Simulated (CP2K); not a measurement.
**CH3ClF2Si (SMILES C[Si](F)(F)Cl): GFN2-xTB**

What is the vertical ionisation energy of CH3ClF2Si at GFN2-xTB? 

The results are computed with CP2K 2026.2.

2 further runs of the same task are left out: 2 that didn't finish.

## 1. Starting point

The species is CH3ClF2Si (8 atoms), meant as a singlet with charge 0. SMILES: `C[Si](F)(F)Cl`. Geometry: relaxed at PBE0-D4/def2-TZVP.

Bond lengths: C1–Si2 1.832 Å, Si2–F3 1.582 Å, Si2–F4 1.582 Å, Si2–Cl5 2.029 Å, C1–H6 1.092 Å, C1–H7 1.092 Å, C1–H8 1.091 Å. Some angles: C1–Si2–F3 111.0°, C1–Si2–F4 111.0°, C1–Si2–Cl5 112.6°, F3–Si2–F4 106.6°, F3–Si2–Cl5 107.7°, F4–Si2–Cl5 107.8°, Si2–C1–H6 110.1°, Si2–C1–H7 110.4°, Si2–C1–H8 110.4°, H6–C1–H7 108.6°.

## 2. The energy at GFN2-xTB

Contents of qs.inp:

```
&FORCE_EVAL
  METHOD Quickstep
  &DFT
    # Quickstep
    &QS
      METHOD XTB
      EPS_DEFAULT 1.0E-10
      &XTB
        GFN_TYPE TBLITE
        &TBLITE
          METHOD GFN2
        &END TBLITE
        CHECK_ATOMIC_CHARGES F
      &END XTB
    &END QS
    # cluster boundary conditions
    &POISSON
      PERIODIC NONE
      POISSON_SOLVER ANALYTIC
    &END POISSON
    &SCF
      SCF_GUESS ATOMIC
      EPS_SCF 1.0E-06
      MAX_SCF 150
      ADDED_MOS 8
      &DIAGONALIZATION
        ALGORITHM STANDARD
      &END DIAGONALIZATION
      &MIXING
        METHOD DIRECT_P_MIXING
        ALPHA 0.4
      &END MIXING
    &END SCF
    # extra output
    &PRINT
      &MOMENTS
        PERIODIC F
        REFERENCE COM
        MAX_MOMENT 1
      &END MOMENTS
      &MO ON
        ENERGIES T
        OCCUPATION_NUMBERS T
        NDIGITS 6
        &EACH
          QS_SCF 0
        &END EACH
        ADD_LAST NUMERIC
      &END MO
      &HIRSHFELD OFF
      &END HIRSHFELD
    &END PRINT
  &END DFT
  &SUBSYS
    &CELL
      ABC 19.7 19.5 19.4
      PERIODIC NONE
    &END CELL
    &COORD
      C     -0.808500    -0.299000     0.512200
      Si     0.690600     0.151400    -0.439200
      F      1.987000    -0.472300     0.219100
      F      0.616200    -0.415600    -1.914200
      Cl     0.963100     2.158500    -0.560900
      H     -0.917100    -1.385400     0.549800
      H     -0.740200     0.080400     1.533400
      H     -1.698800     0.124800     0.044100
    &END COORD
    &TOPOLOGY
      &CENTER_COORDINATES
      &END CENTER_COORDINATES
    &END TOPOLOGY
  &END SUBSYS
&END FORCE_EVAL

&GLOBAL
  PROJECT_NAME qs
  RUN_TYPE ENERGY
  PRINT_LEVEL MEDIUM
&END GLOBAL
```

The run is started by

```
$ OMP_NUM_THREADS=1 cp2k.psmp -i qs.inp -o qs.out
```

Log:

```text
CP2K| version string:                                       CP2K version 2026.2
[...]
 GLOBAL| Method name                                                        CP2K
[...]
 GLOBAL| Run type                                                         ENERGY
[...]
                             - Atoms:                                          8
[...]
                             - Spherical basis functions:                     33
[...]
 Number of electrons:                                                         32
[...]
  *** SCF run converged in    21 steps ***
[...]
  Fermi energy:                                                -0.19836354120900
[...]
 TB_DIPOLE| Moment [Debye]         -1.87678706      -0.73640720       1.18579302
 TB_DIPOLE| Derivative [a.u.]       0.00000000       0.00000000       0.00000000
[...]
 ENERGY| Total FORCE_EVAL ( QS ) energy [hartree]            -19.570344024585790
[...]
```

It took 0.22 s on 1 thread of Arm Neoverse V2, shared host.

## 3. The doublet cation at the same level

Contents of job.inp:

```
&GLOBAL
    PROJECT job
    RUN_TYPE ENERGY
    PRINT_LEVEL MEDIUM
&END GLOBAL

&FORCE_EVAL
    METHOD Quickstep
    &DFT
        CHARGE 1
        MULTIPLICITY 2
        LSD T
        &QS
            METHOD XTB
            EPS_DEFAULT 1.0E-10
            &XTB
                GFN_TYPE TBLITE
                &TBLITE
                    METHOD GFN2
                &END TBLITE
                CHECK_ATOMIC_CHARGES F
            &END XTB
        &END QS
        &POISSON
            PERIODIC NONE
            POISSON_SOLVER ANALYTIC
        &END POISSON
        # self-consistent field
        &SCF
            SCF_GUESS ATOMIC
            EPS_SCF 1.0E-06
            MAX_SCF 150
            ADDED_MOS 8
            &DIAGONALIZATION
                ALGORITHM STANDARD
            &END DIAGONALIZATION
            &MIXING
                METHOD DIRECT_P_MIXING
                ALPHA 0.4
            &END MIXING
            &SMEAR ON
                METHOD FERMI_DIRAC
                ELECTRONIC_TEMPERATURE [K] 300
                FIXED_MAGNETIC_MOMENT 1.0
            &END SMEAR
        &END SCF
        # extra output
        &PRINT
            &MOMENTS
                PERIODIC F
                REFERENCE COM
                MAX_MOMENT 1
            &END MOMENTS
            &MO ON
                ENERGIES T
                OCCUPATION_NUMBERS T
                NDIGITS 6
                &EACH
                    QS_SCF 0
                &END EACH
                ADD_LAST NUMERIC
            &END MO
            &HIRSHFELD OFF
            &END HIRSHFELD
        &END PRINT
    &END DFT
    &SUBSYS
        # box in angstrom
        &CELL
            ABC 19.7 19.5 19.4
            PERIODIC NONE
        &END CELL
        &COORD
            C     -0.808500    -0.299000     0.512200
            Si     0.690600     0.151400    -0.439200
            F      1.987000    -0.472300     0.219100
            F      0.616200    -0.415600    -1.914200
            Cl     0.963100     2.158500    -0.560900
            H     -0.917100    -1.385400     0.549800
            H     -0.740200     0.080400     1.533400
            H     -1.698800     0.124800     0.044100
        &END COORD
        &TOPOLOGY
            &CENTER_COORDINATES
            &END CENTER_COORDINATES
        &END TOPOLOGY
    &END SUBSYS
&END FORCE_EVAL
```

The run is started by

```
$ OMP_NUM_THREADS=1 cp2k.psmp -i job.inp -o job.out
```

Log:

```text
CP2K| version string:                                       CP2K version 2026.2
[...]
 GLOBAL| Method name                                                        CP2K
[...]
 GLOBAL| Run type                                                         ENERGY
[...]
                             - Atoms:                                          8
[...]
                             - Spherical basis functions:                     33
[...]
 Number of electrons:                                                         16
[...]
  *** SCF run converged in    31 steps ***
[...]
  Fermi energy:                                                -0.55040478095139
[...]
 TB_DIPOLE| Moment [Debye]         -4.15021636      -0.11859163       2.66330521
 TB_DIPOLE| Derivative [a.u.]       0.00000000       0.00000000       0.00000000
[...]
 ENERGY| Total FORCE_EVAL ( QS ) energy [hartree]            -19.010737014573881
[...]
```

It took 0.28 s on 1 thread of Arm Neoverse V2, shared host.

## 4. Results

At GFN2-xTB:

| quantity | value |
| --- | --- |
| singlet CH3ClF2Si: total energy | -19.57034 Eh |
| singlet CH3ClF2Si: dipole moment (from atomic charges alone) | 2.34 D |
| singlet CH3ClF2Si: HOMO energy | -12.07 eV |
| singlet CH3ClF2Si: LUMO energy | -4.52 eV |
| singlet CH3ClF2Si: HOMO–LUMO gap | 7.55 eV |
| singlet CH3ClF2Si: dispersion energy | -12.84 kJ/mol |
| doublet cation: total energy | -19.01074 Eh |
| doublet cation: HOMO energy (highest over α and β) | -18.56 eV |
| doublet cation: LUMO energy (lowest over α and β) | -18.37 eV |
| doublet cation: dispersion energy | -11.19 kJ/mol |
| vertical ionisation energy (to the doublet cation) | 15.228 eV |

What this shows: Removing an electron at fixed nuclei costs 15.23 eV (1469 kJ/mol). No empirical shift is applied, and without it xTB methods put this difference several eV too high. The dipole (singlet CH3ClF2Si) comes from point charges on the atoms alone, without atomic dipoles, so it is partial.
